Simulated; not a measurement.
# AlHBr (SMILES [AlH][Br]) at U-revPBE/STO-3G

What is the energy change on altering one bond length of AlHBr at U-revPBE/STO-3G? 

The calculation is run with an electronic-structure code.

### 1 Starting point

AlHBr: 3 atoms, total charge 0, spin state doublet. As SMILES, `[AlH][Br]`. Geometry: relaxed at PBE0-D4/def2-TZVP.

Bond lengths: Al1–Br2 2.275 Å, Al1–H3 1.602 Å. Angles: Br2–Al1–H3 115.7°.

### 2 A single-point energy at U-revPBE/STO-3G

run.yaml reads:

```yaml
basis:
  gaussian: {orbitals: STO-3G}
crystal:
  periodic: [false, false, false]
  atoms:
    - {symbol: Al, position_ang: [-0.296700, -0.628000, -0.239100]}
    - {symbol: Br, position_ang: [1.584500, 0.008600, 0.871100]}
    - {symbol: H, position_ang: [-1.298900, 0.554600, -0.645300]}
total_charge: 0
magnetization: {spin_polarized: true, initial_magnetization: 1}
hamiltonian: {xc: {name: revPBE}}
accuracy: high
```

Started as:

```
dft run run.yaml --threads 1 --pin off --max-ram 2610MiB --events-out events.jsonl --progress --plain --runs-dir runs
```

Output:

```text
Warning: RAYON_NUM_THREADS=1 ignored (pool sized by the plan → 1); use --threads N
Functional definition: revPBE
  name "revPBE"
  parameter kappa = 1.245
  parameter beta = 0.06672455060314922
  exchange = pbe_x(kappa = kappa, mu = beta*pi^2/3)
  correlation = pbe_c(beta = beta)
390 factors; integrals over basis functions are off by at most 1.2e-8 eV
mean field evaluation 1: about -75803.6562 eV, gradient 1.4e1 eV
mean field evaluation 2: about -75799.7522 eV, gradient 2.6e1 eV
mean field evaluation 4: about -75805.5248 eV, gradient 1.0e0 eV
mean field evaluation 8: about -75805.5180 eV, gradient 3.2e-3 eV
mean field evaluation 16: about -75805.5180 eV, gradient 5.7e-8 eV
mean field -75805.51802573 eV, -2785.8014046201 hartree, gradient 5.2e-8 eV, S^2 0.752169; 0 other end points of the search recorded, 0 dependent functions left out
reference -75805.51802779 eV, -2785.8014046958 hartree; 25, 24 occupied and 3, 4 virtual orbitals, 390 factors
Total energy: -75805.51802779 eV, -2785.8014046958 hartree
```

Wall time 1.9 s (1 thread of Arm Neoverse V1, shared host); peak memory 0.12 GiB.

### 3 The distorted shape at the same level

molecule.yaml reads:

```yaml
crystal:
  periodic: [false, false, false]
  atoms:
    - {symbol: Al, position_ang: [-0.766959, -0.787136, -0.516626]}
    - {symbol: Br, position_ang: [1.584500, 0.008600, 0.871100]}
    - {symbol: H, position_ang: [-1.769159, 0.395464, -0.922826]}
basis:
  gaussian:
    orbitals: STO-3G
magnetization:
  spin_polarized: true
  initial_magnetization: 1
hamiltonian:
  xc: {name: revPBE}
accuracy: high
```

Started as:

```
dft run molecule.yaml --threads 1 --pin off --max-ram 2610MiB --events-out events.jsonl --progress --plain --runs-dir runs
```

Output:

```text
Warning: RAYON_NUM_THREADS=1 ignored (pool sized by the plan → 1); use --threads N
Functional definition: revPBE
  name "revPBE"
  parameter kappa = 1.245
  parameter beta = 0.06672455060314922
  exchange = pbe_x(kappa = kappa, mu = beta*pi^2/3)
  correlation = pbe_c(beta = beta)
370 factors; integrals over basis functions are off by at most 1.1e-8 eV
mean field evaluation 1: about -75801.0072 eV, gradient 1.5e1 eV
mean field evaluation 2: about -75707.2208 eV, gradient 8.1e1 eV
mean field evaluation 4: about -75803.4827 eV, gradient 6.0e0 eV
mean field evaluation 8: about -75804.0497 eV, gradient 3.0e-2 eV
mean field evaluation 16: about -75804.0497 eV, gradient 5.8e-7 eV
mean field evaluation 32: about -75804.0497 eV, gradient 1.9e-8 eV
mean field -75804.04968610 eV, -2785.7474441337 hartree, gradient 3.0e-9 eV, S^2 0.753478; 4 other end points of the search recorded, 0 dependent functions left out
reference -75804.04968825 eV, -2785.7474442129 hartree; 25, 24 occupied and 3, 4 virtual orbitals, 370 factors
Total energy: -75804.04968825 eV, -2785.7474442129 hartree
```

Wall time 3.9 s (1 thread of Arm Neoverse V1, shared host); peak memory 0.13 GiB.

### 4 Results

At U-revPBE/STO-3G:

```
                                                           quantity           value
                                          first shape: total energy  -2785.80140 Eh
                                                  first shape: ⟨S²⟩           0.752
                                      distorted shape: total energy  -2785.74744 Eh
                                              distorted shape: ⟨S²⟩           0.753
energy change with the Al1–Br2 bond stretched from 2.275 to 2.844 Å        1.468 eV
```

**Reading.** With the Al1–Br2 bond stretched from 2.275 to 2.844 Å the energy rises by 1.47 eV (142 kJ/mol). The first shape isn't relaxed at this level, so the change isn't measured from a minimum. The minimal basis adds a large error of its own.
